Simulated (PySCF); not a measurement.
# CH4FGaO (SMILES O[CH](F)[GaH2]): HF/ANO-RCC-VTZP (sfX2C)

Aim: the vertical singlet–triplet gap of CH4FGaO at HF/ANO-RCC-VTZP (sfX2C), from 2 runs. Input form: a Python script.

The results are computed with PySCF 2.14.0.

### Step 1. The molecule

CH4FGaO: 8 atoms, total charge 0, spin state singlet. As SMILES, `O[CH](F)[GaH2]`. The shape comes from GFN2-xTB, which is rough for such elements, and wasn't checked as a minimum. This is one conformer, not always the lowest.

Bond lengths: O1–C2 1.428 Å, C2–F3 1.421 Å, C2–Ga4 2.010 Å, O1–H5 0.971 Å, C2–H6 1.095 Å, Ga4–H7 1.551 Å, Ga4–H8 1.553 Å. Angles: O1–C2–F3 105.3°, O1–C2–Ga4 76.1°, F3–C2–Ga4 95.8°, O1–C2–H6 111.7°, F3–C2–H6 105.1°, Ga4–C2–H6 154.1°, C2–O1–H5 111.7°, C2–Ga4–H7 113.4°, C2–Ga4–H8 119.6°, H7–Ga4–H8 125.9°.

### Step 2. The energy at HF/ANO-RCC-VTZP (sfX2C)

job.py reads:

```python
from pyscf import gto, scf

mol = gto.M(
    atom='''
O      1.090090     0.227650     0.044710
C     -0.156230     0.592550     0.639660
F     -0.789970     1.442060    -0.307500
Ga    -0.566350    -1.124210    -0.322580
H      1.677180     0.993820    -0.058040
H     -0.014180     1.213300     1.530590
H     -1.440320    -0.926020    -1.587940
H      0.199780    -2.419140     0.061100
''',
    charge=0,
    verbose=4,
    max_memory=1860,
    basis='ano-rcc-vtzp',
)

mf = scf.RHF(mol)
mf = mf.x2c()
mf.conv_tol = 1e-10
mf.kernel()
if not mf.converged:
    mf = mf.newton().run(mf.mo_coeff, mf.mo_occ)

e_tot = mf.e_tot
print('Final energy', e_tot)
```

Started as:

```sh
OMP_NUM_THREADS=1 python job.py
```

Standard output:

```text
PySCF version 2.14.0

[INPUT] num. atoms = 8
[INPUT] num. electrons = 58
[INPUT] charge = 0
[INPUT] spin (= nelec alpha-beta = 2S) = 0
[INPUT] symmetry False subgroup None
[INPUT] Mole.unit = angstrom
[INPUT] Symbol           X                Y                Z      unit          X                Y                Z       unit  Magmom
[INPUT]  1 O      1.090090000000   0.227650000000   0.044710000000 AA    2.059971551127   0.430196152257   0.084489655029 Bohr   0.0
[INPUT]  2 C     -0.156230000000   0.592550000000   0.639660000000 AA   -0.295231912441   1.119757215111   1.208782212839 Bohr   0.0
[INPUT]  3 F     -0.789970000000   1.442060000000  -0.307500000000 AA   -1.492826946623   2.725098455190  -0.581090783304 Bohr   0.0
[INPUT]  4 Ga    -0.566350000000  -1.124210000000  -0.322580000000 AA   -1.070246390647  -2.124449006497  -0.609587853262 Bohr   0.0
[INPUT]  5 H      1.677180000000   0.993820000000  -0.058040000000 AA    3.169410861598   1.878047617115  -0.109679704270 Bohr   0.0
[INPUT]  6 H     -0.014180000000   1.213300000000   1.530590000000 AA   -0.026796316446   2.292804706935   2.892395908998 Bohr   0.0
[INPUT]  7 H     -1.440320000000  -0.926020000000  -1.587940000000 AA   -2.721810331734  -1.749924185870  -3.000771702242 Bohr   0.0
[INPUT]  8 H      0.199780000000  -2.419140000000   0.061100000000 AA    0.377529485166  -4.571512056980   0.115462266211 Bohr   0.0

nuclear repulsion = 277.235909130051
number of shells = 28
number of NR pGTOs = 547
number of NR cGTOs = 189
basis = ano-rcc-vtzp
ecp = {}

******** <class 'pyscf.x2c.sfx2c1e.sfX2C1eRHF'> ********
method = sfX2C1eRHF
initial guess = minao
damping factor = 0
level_shift factor = 0
DIIS = <class 'pyscf.scf.diis.CDIIS'>
diis_start_cycle = 1
diis_space = 8
diis_damp = 0
SCF conv_tol = 1e-10
SCF conv_tol_grad = None
SCF max_cycles = 50
direct_scf = True
direct_scf_tol = 1e-13

******** <class 'pyscf.x2c.sfx2c1e.SpinFreeX2CHelper'> ********
approx = 1e
xuncontract = 1
Set gradient conv threshold to 1e-05
Initial guess from minao.
init E= -2157.15562591763
  HOMO = -0.238265638683597  LUMO = 0.0153181869361276  gap/eV = 6.90037
cycle= 1 E= -2156.78965208517  delta_E= 0.366  |g|= 0.684  |ddm|= 3.51
  HOMO = -0.418016436411607  LUMO = 0.0380850974511954  gap/eV = 12.41115
cycle= 2 E= -2156.86232613832  delta_E= -0.0727  |g|= 0.453  |ddm|= 0.958
  HOMO = -0.398376485539774  LUMO = 0.0415253894930228  gap/eV = 11.97034
cycle= 3 E= -2156.89219082821  delta_E= -0.0299  |g|= 0.0615  |ddm|= 0.263
  HOMO = -0.396309798774748  LUMO = 0.0447604125633543  gap/eV = 12.00213
cycle= 4 E= -2156.8935074631  delta_E= -0.00132  |g|= 0.027  |ddm|= 0.127
  HOMO = -0.39858750973416  LUMO = 0.0449089710623625  gap/eV = 12.06815
cycle= 5 E= -2156.89364779558  delta_E= -0.00014  |g|= 0.0102  |ddm|= 0.037
  HOMO = -0.398910377225979  LUMO = 0.0447528251971541  gap/eV = 12.07269
cycle= 6 E= -2156.89366642164  delta_E= -1.86e-05  |g|= 0.00238  |ddm|= 0.0118
  HOMO = -0.39862003115949  LUMO = 0.0447708882699942  gap/eV = 12.06528
cycle= 7 E= -2156.8936691688  delta_E= -2.75e-06  |g|= 0.000824  |ddm|= 0.00535
  HOMO = -0.398722640535883  LUMO = 0.0447846558671348  gap/eV = 12.06845
cycle= 8 E= -2156.8936694778  delta_E= -3.09e-07  |g|= 0.000238  |ddm|= 0.00171
  HOMO = -0.398686206828362  LUMO = 0.04478373763326  gap/eV = 12.06743
cycle= 9 E= -2156.89366950924  delta_E= -3.14e-08  |g|= 8.92e-05  |ddm|= 0.000643
  HOMO = -0.398678545026826  LUMO = 0.0447841562704472  gap/eV = 12.06723
cycle= 10 E= -2156.89366951208  delta_E= -2.83e-09  |g|= 3.44e-05  |ddm|= 0.000175
  HOMO = -0.398681407771383  LUMO = 0.0447838435502614  gap/eV = 12.06730
cycle= 11 E= -2156.89366951257  delta_E= -4.96e-10  |g|= 9.84e-06  |ddm|= 7.02e-05
  HOMO = -0.398680087938892  LUMO = 0.0447837789395304  gap/eV = 12.06727
cycle= 12 E= -2156.89366951263  delta_E= -6.23e-11  |g|= 3.21e-06  |ddm|= 2.69e-05
  HOMO = -0.398680342170197  LUMO = 0.0447837183827531  gap/eV = 12.06727
Extra cycle  E= -2156.89366951264  delta_E= -4.55e-12  |g|= 1.66e-06  |ddm|= 5.63e-06
converged SCF energy = -2156.89366951264
Final energy -2156.893669512638
```

Run time: 90 s. Hardware: 1 thread of Intel Xeon 6975P-C (Granite Rapids), shared host; peak memory 1.4 GiB.

### Step 3. The triplet at the same level

input.xyz reads:

```xyz
8

O      1.090090     0.227650     0.044710
C     -0.156230     0.592550     0.639660
F     -0.789970     1.442060    -0.307500
Ga    -0.566350    -1.124210    -0.322580
H      1.677180     0.993820    -0.058040
H     -0.014180     1.213300     1.530590
H     -1.440320    -0.926020    -1.587940
H      0.199780    -2.419140     0.061100
```

run.py reads:

```python
from pyscf import gto, scf

mol = gto.M(
    atom='input.xyz',
    spin=2,
    verbose=3,
    basis='ano-rcc-vtzp',
    max_memory=1860,
)

calc0 = scf.UHF(mol)
calc0 = calc0.sfx2c1e()
calc0.conv_tol = 1e-10
calc0.kernel()
if not calc0.converged:
    calc0 = calc0.newton().run(calc0.mo_coeff, calc0.mo_occ)

etot = calc0.e_tot
print(f'total energy: {etot:.8f} hartree')
```

Started as:

```sh
OMP_NUM_THREADS=1 python run.py
```

Standard output:

```text
WARN: HOMO 0.0153181869361276 >= LUMO -0.238265638683597

WARN: HOMO -0.162589462852544 >= LUMO -0.23731570450895

converged SCF energy = -2156.71135888599  <S^2> = 2.0124525  2S+1 = 3.0082902
total energy: -2156.71135889 hartree
```

It took 1.7 min on 1 thread of Intel Xeon 6975P-C (Granite Rapids), shared host; peak memory 1.4 GiB.

### Step 4. Outcome

Level: HF/ANO-RCC-VTZP (sfX2C).

| quantity | value |
| --- | --- |
| singlet: total energy | -2156.89367 Eh |
| singlet: dipole moment | 1.81 D |
| singlet: HOMO energy | -10.85 eV |
| singlet: LUMO energy | 1.22 eV |
| singlet: HOMO–LUMO gap | 12.07 eV |
| triplet: total energy | -2156.71136 Eh |
| triplet: dipole moment | 6.59 D |
| triplet: HOMO energy (highest over α and β) | -4.78 eV |
| triplet: LUMO energy (lowest over α and β) | -1.56 eV |
| triplet: ⟨S²⟩ | 2.012 |
| vertical energy of the triplet above the singlet | 4.961 eV |

In words: At this shape the triplet lies 4.96 eV (479 kJ/mol) above the singlet.
